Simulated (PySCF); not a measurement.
# C₅H₁₁NOSi: runs on many settings

Which settings matter for C₅H₁₁NOSi (`CC(C)(CC#N)O[SiH3]`)?

Computed with PySCF 2.14.0, with density-fitted response routines of our own, on a single molecule in the gas phase. Atoms are numbered from 0 throughout.

## 1. The starting structure

19 atoms, charge 0, multiplicity 1; geometry from: GFN2-xTB.

Bonds of the start (Å): C0–C1 1.53, C1–C2 1.53, C1–C3 1.55, C3–C4 1.44, C4–N5 1.14, C1–O6 1.40, O6–Si7 1.62, C0–H8 1.09, C0–H9 1.09, C0–H10 1.09, C2–H11 1.09, C2–H12 1.09, C2–H13 1.09, C3–H14 1.09, C3–H15 1.09, Si7–H16 1.45, Si7–H17 1.47, Si7–H18 1.47.

## 2. Shielding tensors: PBE0/ANO-RCC-VDZP

The job: settings as JSON, then the geometry in Å.

```
{"job": {"kind": "nmr", "xc": "PBE0", "basis": "ANO-RCC-VDZP", "pop": true}, "charge": 0, "multiplicity": 1}
C      0.979605     1.368205    -0.806314
C      0.170739     0.276513    -0.100172
C      0.106329     0.546236     1.402432
C      0.815355    -1.107663    -0.354902
C      2.162313    -1.174856     0.140111
N      3.231834    -1.221553     0.541967
O     -1.110142     0.283297    -0.668289
Si    -2.498994    -0.480181    -0.352295
H      0.518488     2.336298    -0.627882
H      0.992185     1.187696    -1.878779
H      2.001063     1.384746    -0.435301
H     -0.405638     1.488012     1.583761
H      1.109844     0.601074     1.816914
H     -0.441124    -0.248097     1.905136
H      0.818361    -1.308423    -1.429633
H      0.216869    -1.877301     0.140082
H     -3.313068     0.075690    -1.419062
H     -2.353933    -1.938928    -0.453585
H     -3.009889    -0.181514     0.988352
```

Level: GIAO PBE0/ANO-RCC-VDZP NMR shielding, non-relativistic, gas phase.

Run with:

```console
> OMP_NUM_THREADS=1 python probes_run.py task.json out
```

One launch serves the whole session: the jobs run in the order shown.

Log:

```text
coarse grid: 16024 points
cycle   1  E = -615.9659886489  dE =  9.504e-01  |g| = 7.915e-01  |ddm| = 5.787e+00
cycle   2  E = -615.6959351837  dE =  2.701e-01  |g| = 1.402e+00  |ddm| = 1.843e+00
cycle   3  E = -616.0894591961  dE = -3.935e-01  |g| = 2.123e-01  |ddm| = 1.276e+00
cycle   4  E = -616.0982456646  dE = -8.786e-03  |g| = 8.210e-02  |ddm| = 2.284e-01
cycle   5  E = -616.0994443189  dE = -1.199e-03  |g| = 3.373e-02  |ddm| = 8.822e-02
cycle   6  E = -616.0996909271  dE = -2.466e-04  |g| = 2.929e-03  |ddm| = 2.980e-02
cycle   7  E = -616.0996927562  dE = -1.829e-06  |g| = 9.220e-04  |ddm| = 3.401e-03
final grid: 149264 points
cycle   8  E = -616.0959824484  dE = -5.486e-05  |g| = 8.888e-03  |ddm| = 5.231e-02
cycle   9  E = -616.0959697256  dE =  1.272e-05  |g| = 1.213e-02  |ddm| = 1.713e-02
cycle  10  E = -616.0959998963  dE = -3.017e-05  |g| = 1.549e-03  |ddm| = 1.011e-02
cycle  11  E = -616.0960003941  dE = -4.979e-07  |g| = 2.832e-04  |ddm| = 1.569e-03
cycle  12  E = -616.0960004091  dE = -1.494e-08  |g| = 1.377e-04  |ddm| = 3.606e-04
cycle  13  E = -616.0960004122  dE = -3.104e-09  |g| = 7.363e-05  |ddm| = 1.645e-04
cycle  14  E = -616.0960004133  dE = -1.127e-09  |g| = 1.629e-05  |ddm| = 6.820e-05
cycle  15  E = -616.0960004134  dE = -6.230e-11  |g| = 2.878e-06  |ddm| = 1.508e-05
converged SCF energy = -616.0960004134

GIAO shielding tensors (ppm)
atom      isotropic    diamagn.    paramagn.     s11        s22        s33       span
  0 C      160.824     242.824     -82.000    144.291    148.195    189.985     45.693
  1 C      115.709     242.660    -126.951     95.992     98.706    152.429     56.437
  2 C      163.149     245.531     -82.382    145.160    156.776    187.510     42.349
  3 C      160.307     248.799     -88.492    143.825    154.397    182.698     38.873
  4 C       74.164     258.787    -184.622    -36.842    -32.107    291.442    328.284
  5 N      -15.391     336.703    -352.094   -174.843   -166.701    295.370    470.212
  6 O      274.276     382.994    -108.718    235.069    288.393    299.366     64.297
  7 Si     461.377     890.147    -428.770    420.167    430.518    533.446    113.278
  8 H       30.477      31.151      -0.673     26.885     28.744     35.803      8.918
  9 H       30.563      31.227      -0.664     27.308     28.218     36.162      8.854
 10 H       30.037      31.628      -1.590     25.876     29.216     35.020      9.144
 11 H       30.496      32.355      -1.859     27.406     28.264     35.819      8.413
 12 H       29.821      32.787      -2.966     25.917     28.988     34.558      8.641
 13 H       30.572      33.630      -3.058     27.513     28.578     35.626      8.114
 14 H       29.380      31.711      -2.331     25.452     28.784     33.903      8.452
 15 H       29.148      33.105      -3.957     24.467     29.592     33.385      8.918
 16 H       26.927      30.411      -3.484     23.080     25.092     32.609      9.529
 17 H       26.627      31.220      -4.593     22.808     25.399     31.674      8.866
 18 H       26.566      31.059      -4.493     22.929     25.192     31.577      8.648
```

Run time: 75 s. Hardware: 1 thread of Arm Neoverse V1, shared host; peak memory 0.84 GiB.

Shifts follow as δ = σ(reference) − σ, with reference shieldings (ppm) from runs at the same level and on the same kind of geometry: 1H TMS 31.76, 13C TMS 190.4, 29Si TMS 391.7, 15N NH3 274.2, 17O H2O 334.4. The references are single molecules in the gas phase, so shifts against H2O, NH3, PH3, H3PO4 or CFCl3 are not on the usual liquid scales and can be off by tens of ppm. Atoms listed in one row are averaged.

```tsv
atoms	environment	σ (ppm)	δ (ppm)
C4	nitrile carbon	74.2	116.2
C1	fully substituted sp3 carbon bonded to O	115.7	74.7
C3	sp3 CH2 α to a nitrile	160.3	30.1
C0, C2	methyl carbon	162.0	28.4
H16, H17, H18	hydrogen on a silicon bonded to O	26.71	5.06
H14, H15	hydrogen on an sp3 CH2 α to a nitrile	29.26	2.50
H8, H9, H10, H11, H12, H13	hydrogen on a methyl carbon	30.33	1.44
N5	nitrile nitrogen	-15.4	289.6
O6	oxygen bonded to C, Si	274.3	60.2
Si7	silicon bonded to O, 3 H	461.4	-69.7
```

Charges from the same density, by scheme (e):

```tsv
atoms	Mulliken	IAO	Hirshfeld	ESP fit
C0, C2	0.25	-0.44	-0.15	-0.66
C1	0.09	0.26	0.12	0.78
C3	0.11	-0.32	-0.06	-0.62
C4	0.00	0.14	0.09	0.45
N5	-0.09	-0.25	-0.22	-0.48
O6	-0.43	-0.65	-0.20	-0.46
Si7	0.51	0.87	0.34	0.39
```

Mayer bond orders: C0–C1 1.01, C1–C2 1.00, C1–C3 0.97, C3–C4 1.02, C4–N5 3.05, C1–O6 0.94, O6–Si7 1.14.

Orbitals, density, ELF and potential are computed afterwards from the orbital file.

Frontier orbitals at PBE0/ANO-RCC-VDZP, with the share of their density that lies nearest to each atom:

```tsv
orbital	energy (eV)	lies on
HOMO	-8.42	O6 38 %; H17 11 %; N5 9 %
LUMO	-0.09	H15, H16, H17 about 10 % each; H13, H14, H18 about 8 % each; Si7 8 %
```

ELF in a plane through or near 7 of the atoms.

Values, 10 rows by 14 columns:
```
0.00 0.00 0.00 0.00 0.00 0.00 0.00 0.00 0.00 0.00 0.00 0.00 0.00 0.00
0.00 0.00 0.00 0.00 0.00 0.01 0.04 0.00 0.00 0.00 0.00 0.00 0.00 0.00
0.00 0.00 0.00 0.00 0.01 0.61 0.99 0.34 0.00 0.00 0.00 0.00 0.00 0.00
0.00 0.00 0.00 0.26 0.93 0.62 0.89 0.04 0.28 0.07 0.03 0.07 0.00 0.00
0.00 0.00 0.00 0.10 0.98 0.76 0.91 0.48 0.85 0.46 0.45 0.60 0.10 0.00
0.00 0.00 0.08 0.19 0.19 0.10 0.81 0.48 0.75 0.26 0.67 0.27 0.02 0.00
0.00 0.03 0.73 0.75 0.67 0.75 0.35 0.65 0.03 0.95 0.99 0.42 0.00 0.00
0.00 0.01 0.68 0.74 0.75 0.53 0.54 0.98 0.02 0.99 1.00 0.81 0.00 0.00
0.00 0.00 0.02 0.13 0.11 0.03 0.01 0.15 0.00 0.04 0.11 0.00 0.00 0.00
0.00 0.00 0.00 0.00 0.00 0.00 0.00 0.00 0.00 0.00 0.00 0.00 0.00 0.00
```
The map spans 11.9 Å across and 9.8 Å up, centred on the molecule. Atoms in the plane (x, y in Å): C1 (-0.2, 0.3), C3 (-0.7, -1.2), C4 (-2.0, -1.4), Si7 (2.6, -0.2), H10 (-2.1, 1.2), H15 (0.0, -1.9), H17 (2.6, -1.6).

log10 of the density (e/Å³) in the same plane.

Values, 10 rows by 14 columns:
```
-4.0 -4.0 -4.0 -4.0 -4.0 -4.0 -4.0 -4.0 -4.0 -4.0 -4.0 -4.0 -4.0 -4.0
-4.0 -4.0 -4.0 -4.0 -3.8 -3.0 -2.7 -3.2 -4.0 -4.0 -4.0 -4.0 -4.0 -4.0
-4.0 -4.0 -4.0 -3.4 -2.4 -1.4 -0.9 -1.9 -2.9 -3.3 -3.6 -3.8 -4.0 -4.0
-4.0 -4.0 -3.7 -2.3 -1.0 -0.4 -0.1 -1.3 -1.4 -1.8 -2.0 -2.2 -3.0 -4.0
-4.0 -4.0 -3.4 -2.0 -0.6 -0.2  0.1 -0.1  0.4 -0.5 -0.6 -1.0 -2.1 -3.5
-4.0 -3.3 -2.2 -1.4 -1.1 -0.8  0.0 -0.1  0.0  0.4  1.2 -0.9 -2.2 -3.6
-3.9 -2.6 -1.1  0.0  0.3  0.3  1.4 -0.4 -1.3 -0.3 -0.1 -1.3 -2.7 -4.0
-3.7 -2.8 -1.3 -0.4 -0.3 -0.5 -0.6 -0.5 -1.7 -1.0 -0.8 -1.8 -3.2 -4.0
-4.0 -3.6 -2.6 -2.0 -2.0 -2.2 -2.3 -2.3 -2.9 -2.6 -2.6 -3.1 -4.0 -4.0
-4.0 -4.0 -4.0 -3.8 -3.7 -3.9 -4.0 -4.0 -4.0 -4.0 -4.0 -4.0 -4.0 -4.0
```
The map spans 11.9 Å across and 9.8 Å up, centred on the molecule. Atoms in the plane (x, y in Å): C1 (-0.2, 0.3), C3 (-0.7, -1.2), C4 (-2.0, -1.4), Si7 (2.6, -0.2), H10 (-2.1, 1.2), H15 (0.0, -1.9), H17 (2.6, -1.6).

On the surface of density 0.002 e/bohr³ the electrostatic potential runs from -1.70 V near N5 to 1.46 V near H15.

## 3. NMR shieldings: PBE0/pcSseg-1

The job, as its differences from that of step 2:

```diff
@@ -1,2 +1,2 @@
-{"job": {"kind": "nmr", "xc": "PBE0", "basis": "ANO-RCC-VDZP", "pop": true}, "charge": 0, "multiplicity": 1}
+{"job": {"kind": "nmr", "xc": "PBE0", "basis": "pcSseg-1", "pop": true}, "charge": 0, "multiplicity": 1}
 C      0.979605     1.368205    -0.806314
```

With the program's defaults for keys left out, this is: GIAO PBE0/pcSseg-1 NMR shielding, non-relativistic, gas phase.

Log:

```text
coarse grid: 16024 points
cycle   1  E = -615.8866597563  dE =  9.312e-01  |g| = 8.000e-01  |ddm| = 3.821e+00
cycle   2  E = -615.6399155450  dE =  2.467e-01  |g| = 1.376e+00  |ddm| = 1.871e+00
cycle   3  E = -616.0045378537  dE = -3.646e-01  |g| = 2.225e-01  |ddm| = 1.320e+00
cycle   4  E = -616.0140294296  dE = -9.492e-03  |g| = 8.253e-02  |ddm| = 1.818e-01
cycle   5  E = -616.0152350347  dE = -1.206e-03  |g| = 3.154e-02  |ddm| = 7.971e-02
cycle   6  E = -616.0154416795  dE = -2.066e-04  |g| = 2.906e-03  |ddm| = 2.674e-02
cycle   7  E = -616.0154433192  dE = -1.640e-06  |g| = 8.803e-04  |ddm| = 2.936e-03
final grid: 149264 points
cycle   8  E = -616.0736494746  dE = -5.759e-05  |g| = 1.014e-02  |ddm| = 4.375e-02
cycle   9  E = -616.0736335078  dE =  1.597e-05  |g| = 1.388e-02  |ddm| = 1.896e-02
cycle  10  E = -616.0736705432  dE = -3.704e-05  |g| = 1.535e-03  |ddm| = 1.095e-02
cycle  11  E = -616.0736710039  dE = -4.607e-07  |g| = 3.172e-04  |ddm| = 1.529e-03
cycle  12  E = -616.0736710183  dE = -1.442e-08  |g| = 2.006e-04  |ddm| = 4.129e-04
cycle  13  E = -616.0736710257  dE = -7.380e-09  |g| = 7.345e-05  |ddm| = 1.739e-04
cycle  14  E = -616.0736710268  dE = -1.118e-09  |g| = 1.495e-05  |ddm| = 5.648e-05
cycle  15  E = -616.0736710269  dE = -4.684e-11  |g| = 2.745e-06  |ddm| = 1.342e-05
converged SCF energy = -616.0736710269

GIAO shielding tensors (ppm)
atom      isotropic    diamagn.    paramagn.     s11        s22        s33       span
  0 C      155.322     248.340     -93.018    138.496    141.754    185.716     47.220
  1 C      112.215     241.389    -129.174     92.835     95.559    148.250     55.414
  2 C      157.786     250.714     -92.928    138.853    150.998    183.507     44.654
  3 C      155.700     251.142     -95.442    139.261    150.299    177.541     38.279
  4 C       63.610     261.337    -197.727    -53.027    -48.199    292.057    345.084
  5 N      -36.756     340.448    -377.204   -206.092   -198.773    294.597    500.689
  6 O      278.104     398.885    -120.782    221.380    302.796    310.135     88.755
  7 Si     400.372     880.882    -480.510    359.591    368.879    472.645    113.053
  8 H       30.246      30.756      -0.510     26.695     28.304     35.739      9.044
  9 H       30.330      30.686      -0.356     27.136     27.791     36.064      8.928
 10 H       29.946      31.396      -1.450     25.699     29.066     35.072      9.373
 11 H       30.332      31.816      -1.484     27.198     27.863     35.936      8.738
 12 H       29.713      32.225      -2.512     25.736     28.772     34.632      8.896
 13 H       30.421      32.664      -2.243     27.237     28.425     35.600      8.363
 14 H       29.366      30.151      -0.786     25.373     28.679     34.045      8.672
 15 H       29.120      31.231      -2.111     24.404     29.553     33.405      9.001
 16 H       26.940      29.607      -2.666     22.873     25.053     32.895     10.022
 17 H       26.777      30.008      -3.232     22.974     25.511     31.844      8.870
 18 H       26.723      29.996      -3.274     23.079     25.259     31.830      8.752
```

Run time: 37 s. Hardware: 1 thread of Arm Neoverse V1, shared host; peak memory 0.92 GiB.

Key values: δ C4 123.3, C1 74.7, C3 31.2, C0 30.4, H16 4.90, H14 2.47 ppm (means over like atoms).

(Continued in part 2 of 3.)
